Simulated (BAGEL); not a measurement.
**One shape, several levels: doublet CH3BF2O+**

Wanted: a comparison of 6 runs (UHF/STO-3G, UHF/3-21G, ROHF/6-31G*, UHF/6-31G*, ROHF/cc-pVDZ, UHF/cc-pVDZ) of doublet CH3BF2O+. 

Program for the calculation: BAGEL 1.2.2.

1 further run of the same task is left out (set aside as unsound or not needed).

**1. The system as given**

The species is CH3BF2O+ (8 atoms), meant as a doublet with charge +1. As SMILES of the parent species, `COB(F)F`. Geometry: relaxed at PBE0-D4/def2-TZVP. That shape belongs to the parent species and isn't relaxed for this state.

Bond lengths: C1–O2 1.417 Å, O2–B3 1.338 Å, B3–F4 1.321 Å, B3–F5 1.328 Å, C1–H6 1.091 Å, C1–H7 1.091 Å, C1–H8 1.091 Å. Angles: C1–O2–B3 122.7°, O2–B3–F4 119.2°, O2–B3–F5 123.0°, F4–B3–F5 117.8°, O2–C1–H6 108.6°, O2–C1–H7 108.6°, O2–C1–H8 111.8°, H6–C1–H7 108.9°, H6–C1–H8 109.4°, H7–C1–H8 109.4°.

**2. A single-point energy at UHF/STO-3G (density fitting with qzvpp-jkfit) (run 1)**

File hf.json:

```json
{ "bagel" : [

{
  "title" : "molecule",
  "basis" : "sto-3g",
  "df_basis" : "qzvpp-jkfit",
  "angstrom" : true,
  "geometry" : [
    { "atom" : "C", "xyz" : [   -0.803100,   -0.094400,    0.714000 ] },
    { "atom" : "O", "xyz" : [   -0.293000,   -0.345500,   -0.583700 ] },
    { "atom" : "B", "xyz" : [    0.930000,    0.038400,   -0.966200 ] },
    { "atom" : "F", "xyz" : [    1.335400,   -0.232500,   -2.193400 ] },
    { "atom" : "F", "xyz" : [    1.768700,    0.686400,   -0.165400 ] },
    { "atom" : "H", "xyz" : [   -1.712800,    0.500500,    0.621100 ] },
    { "atom" : "H", "xyz" : [   -1.050300,   -1.048800,    1.181000 ] },
    { "atom" : "H", "xyz" : [   -0.082800,    0.438800,    1.336900 ] }
  ]
},
{
  "title" : "uhf",
  "charge" : 1,
  "nopen" : 1
},
{
  "title" : "print",
  "file" : "orbitals.molden",
  "orbitals" : true
}

]}
```

The run is started by

```console
$ BAGEL_NUM_THREADS=1 BAGEL hf.json > hf.out
```

What it wrote:

```text
* using 1 threads per process

  ===============================================================
  ===============================================================

  *** Geometry ***

  { "atom" : "C", "xyz" : [     -1.517639,     -0.178390,      1.349264 ] },
  { "atom" : "O", "xyz" : [     -0.553690,     -0.652900,     -1.103033 ] },
  { "atom" : "B", "xyz" : [      1.757445,      0.072565,     -1.825853 ] },
  { "atom" : "F", "xyz" : [      2.523540,     -0.439361,     -4.144925 ] },
  { "atom" : "F", "xyz" : [      3.342359,      1.297108,     -0.312561 ] },
  { "atom" : "H", "xyz" : [     -3.236723,      0.945808,      1.173709 ] },
  { "atom" : "H", "xyz" : [     -1.984779,     -1.981945,      2.231767 ] },
  { "atom" : "H", "xyz" : [     -0.156469,      0.829212,      2.526375 ] },

  Number of auxiliary basis functions:      435

  Since a DF basis is specified, we compute 2- and 3-index integrals:
    o Being stored without compression. Storage requirement is 0.003 GB

  Number of basis functions:       28
  Number of electrons      :       40

    * METHOD: MOLECULE                             0.11

  *** Open-shell HF ***

  === Nuclear Repulsion ===
   172.7464746966

      * DIIS with orbital gradients will be used.

  === UHF iteration (sto-3g) ===
      0       -333.12462039          0.04910431           0.02
      1       -333.28934293          0.01629354           0.02
      2       -333.31033279          0.00693024           0.02
      3       -333.31506769          0.00341296           0.02
      4       -333.31771534          0.00063036           0.02
      5       -333.31780707          0.00011250           0.02
      6       -333.31781418          0.00002318           0.02
      7       -333.31781573          0.00001054           0.02
      8       -333.31781629          0.00000523           0.02
      9       -333.31781643          0.00000291           0.02
     10       -333.31781645          0.00000122           0.02
     11       -333.31781645          0.00000079           0.02
     12       -333.31781646          0.00000041           0.02
     13       -333.31781646          0.00000019           0.02
     14       -333.31781646          0.00000014           0.02
     15       -333.31781646          0.00000013           0.02
     16       -333.31781646          0.00000012           0.02
     17       -333.31781646          0.00000009           0.02
     18       -333.31781646          0.00000005           0.02
     19       -333.31781646          0.00000003           0.02
     20       -333.31781646          0.00000001           0.02
     21       -333.31781646          0.00000000           0.02
    * SCF iteration converged.

    * S^2 (UHF) is 0.7603

    * Permanent dipole moment:
           (    1.421094,     0.221336,    -1.066892) a.u.

    * METHOD: UHF                                  0.56

    * METHOD: PRINT                                0.00

  ===============================================================
```

Run time: 0.85 s. Hardware: 1 thread of Arm Neoverse V2, shared host; peak memory 0.081 GiB.

**3. A single-point energy at UHF/3-21G (density fitting with qzvpp-jkfit) (run 2)**

File hf.json:

```json
{ "bagel" : [

{
  "title" : "molecule",
  "basis" : "3-21g",
  "df_basis" : "qzvpp-jkfit",
  "angstrom" : "true",
  "geometry" : [
    { "atom" : "C", "xyz" : [      -0.803100,      -0.094400,       0.714000 ] },
    { "atom" : "O", "xyz" : [      -0.293000,      -0.345500,      -0.583700 ] },
    { "atom" : "B", "xyz" : [       0.930000,       0.038400,      -0.966200 ] },
    { "atom" : "F", "xyz" : [       1.335400,      -0.232500,      -2.193400 ] },
    { "atom" : "F", "xyz" : [       1.768700,       0.686400,      -0.165400 ] },
    { "atom" : "H", "xyz" : [      -1.712800,       0.500500,       0.621100 ] },
    { "atom" : "H", "xyz" : [      -1.050300,      -1.048800,       1.181000 ] },
    { "atom" : "H", "xyz" : [      -0.082800,       0.438800,       1.336900 ] }
  ]
},

{
  "title" : "uhf",
  "charge" : 1,
  "nopen" : 1
},

{
  "title" : "print",
  "file" : "orbitals.molden",
  "orbitals" : "true"
}

]}
```

The run is started by

```console
$ BAGEL_NUM_THREADS=1 BAGEL hf.json > hf.out
```

What it wrote:

```text
* using 1 threads per process

  ===============================================================
  ===============================================================

  *** Geometry ***

  { "atom" : "C", "xyz" : [     -1.517639,     -0.178390,      1.349264 ] },
  { "atom" : "O", "xyz" : [     -0.553690,     -0.652900,     -1.103033 ] },
  { "atom" : "B", "xyz" : [      1.757445,      0.072565,     -1.825853 ] },
  { "atom" : "F", "xyz" : [      2.523540,     -0.439361,     -4.144925 ] },
  { "atom" : "F", "xyz" : [      3.342359,      1.297108,     -0.312561 ] },
  { "atom" : "H", "xyz" : [     -3.236723,      0.945808,      1.173709 ] },
  { "atom" : "H", "xyz" : [     -1.984779,     -1.981945,      2.231767 ] },
  { "atom" : "H", "xyz" : [     -0.156469,      0.829212,      2.526375 ] },

  Number of auxiliary basis functions:      435

  Since a DF basis is specified, we compute 2- and 3-index integrals:
    o Being stored without compression. Storage requirement is 0.009 GB

  Number of basis functions:       51
  Number of electrons      :       40

    * METHOD: MOLECULE                             0.11

  *** Open-shell HF ***

  === Nuclear Repulsion ===
   172.7464746966

      * DIIS with orbital gradients will be used.

  === UHF iteration (3-21g) ===
      0       -335.75795372          0.05694753           0.04
      1       -335.90849336          0.03383678           0.04
      2       -335.94656121          0.01858733           0.04
      3       -335.96416668          0.00458157           0.04
      4       -335.97272082          0.00292254           0.04
      5       -335.97719373          0.00080618           0.05
      6       -335.97733982          0.00035501           0.04
      7       -335.97736286          0.00016961           0.04
      8       -335.97737111          0.00008906           0.04
      9       -335.97737471          0.00001828           0.04
[... 12 lines of this table left out ...]
     22       -335.97737710          0.00000003           0.04
     23       -335.97737710          0.00000003           0.05
     24       -335.97737710          0.00000001           0.05
     25       -335.97737710          0.00000001           0.05
    * SCF iteration converged.

    * S^2 (UHF) is 0.7588

    * Permanent dipole moment:
           (    1.983515,     0.254619,    -1.639499) a.u.

    * METHOD: UHF                                  1.25

    * METHOD: PRINT                                0.00

  ===============================================================
```

Wall time 1.5 s (1 thread of Arm Neoverse V2, shared host); peak memory 0.081 GiB.

Runs 3 to 5 aren't shown in full; the table further down has their settings and results.

**4. The energy at UHF/cc-pVDZ (density fitting with qzvpp-jkfit) (run 6)**

File input.json:

```json
{ "bagel" : [

{
  "title" : "molecule",
  "basis" : "cc-pvdz.json",
  "df_basis" : "qzvpp-jkfit",
  "angstrom" : true,
  "geometry" : [
    { "atom" : "C", "xyz" : [      -0.803100,      -0.094400,       0.714000 ] },
    { "atom" : "O", "xyz" : [      -0.293000,      -0.345500,      -0.583700 ] },
    { "atom" : "B", "xyz" : [       0.930000,       0.038400,      -0.966200 ] },
    { "atom" : "F", "xyz" : [       1.335400,      -0.232500,      -2.193400 ] },
    { "atom" : "F", "xyz" : [       1.768700,       0.686400,      -0.165400 ] },
    { "atom" : "H", "xyz" : [      -1.712800,       0.500500,       0.621100 ] },
    { "atom" : "H", "xyz" : [      -1.050300,      -1.048800,       1.181000 ] },
    { "atom" : "H", "xyz" : [      -0.082800,       0.438800,       1.336900 ] }
  ]
},

{ "title" : "uhf", "charge" : 1, "nopen" : 1 },

{ "title" : "print", "file" : "orbitals.molden", "orbitals" : true }

]}
```

The basis set cc-pVDZ is read from a file made from the Basis Set Exchange's data (not shown).

The run is started by

```console
$ BAGEL_NUM_THREADS=1 BAGEL input.json > input.out
```

What it wrote:

```text
* using 1 threads per process

  ===============================================================
  ===============================================================

  *** Geometry ***

  { "atom" : "C", "xyz" : [     -1.517639,     -0.178390,      1.349264 ] },
  { "atom" : "O", "xyz" : [     -0.553690,     -0.652900,     -1.103033 ] },
  { "atom" : "B", "xyz" : [      1.757445,      0.072565,     -1.825853 ] },
  { "atom" : "F", "xyz" : [      2.523540,     -0.439361,     -4.144925 ] },
  { "atom" : "F", "xyz" : [      3.342359,      1.297108,     -0.312561 ] },
  { "atom" : "H", "xyz" : [     -3.236723,      0.945808,      1.173709 ] },
  { "atom" : "H", "xyz" : [     -1.984779,     -1.981945,      2.231767 ] },
  { "atom" : "H", "xyz" : [     -0.156469,      0.829212,      2.526375 ] },

  Number of auxiliary basis functions:      435

  Since a DF basis is specified, we compute 2- and 3-index integrals:
    o Being stored without compression. Storage requirement is 0.025 GB

  Number of basis functions:       85
  Number of electrons      :       40

    * METHOD: MOLECULE                             0.16

  *** Open-shell HF ***

  === Nuclear Repulsion ===
   172.7464746966

      * DIIS with orbital gradients will be used.

  === UHF iteration (cc-pvdz.json) ===
      0       -337.53595945          0.03145666           0.09
      1       -337.71127853          0.02084507           0.08
      2       -337.76557390          0.01176965           0.08
      3       -337.79707178          0.00314882           0.08
      4       -337.80549294          0.00244894           0.08
      5       -337.81248451          0.00173795           0.09
      6       -337.81529281          0.00188031           0.08
      7       -337.81645633          0.00023711           0.08
      8       -337.81650898          0.00006872           0.08
      9       -337.81651787          0.00002379           0.08
[... 11 lines of this table left out ...]
     21       -337.81652469          0.00000004           0.08
     22       -337.81652469          0.00000002           0.08
     23       -337.81652469          0.00000001           0.08
     24       -337.81652469          0.00000001           0.08
    * SCF iteration converged.

    * S^2 (UHF) is 0.7607

    * Permanent dipole moment:
           (    1.946912,     0.294124,    -1.486812) a.u.

    * METHOD: UHF                                  2.24

    * METHOD: PRINT                                0.01

  ===============================================================
```

Run time: 2.6 s. Hardware: 1 thread of Arm Neoverse V2, shared host; peak memory 0.1 GiB.

**5. Overview of the runs**

```
run                                                                level  energy (Eh)   ⟨S²⟩  wall time
  1                        UHF/STO-3G (density fitting with qzvpp-jkfit)  -333.317816  0.760     0.85 s
  2                         UHF/3-21G (density fitting with qzvpp-jkfit)  -335.977377  0.759      1.5 s
  3  ROHF/6-31G* (density fitting with qzvpp-jkfit, spherical functions)  -337.795821  0.750      2.2 s
  4   UHF/6-31G* (density fitting with qzvpp-jkfit, spherical functions)  -337.801249  0.760      2.2 s
  5                      ROHF/cc-pVDZ (density fitting with qzvpp-jkfit)  -337.810874  0.750      2.5 s
  6                       UHF/cc-pVDZ (density fitting with qzvpp-jkfit)  -337.816525  0.761      2.6 s
```

**6. Results**

| quantity | value |
| --- | --- |
| run 6: total energy | -337.81652 Eh |
| run 6: ⟨S²⟩ | 0.761 |

In words: In run 1 the basis is minimal, so the values are rough. All runs together took 12 s, the longest 2.6 s.
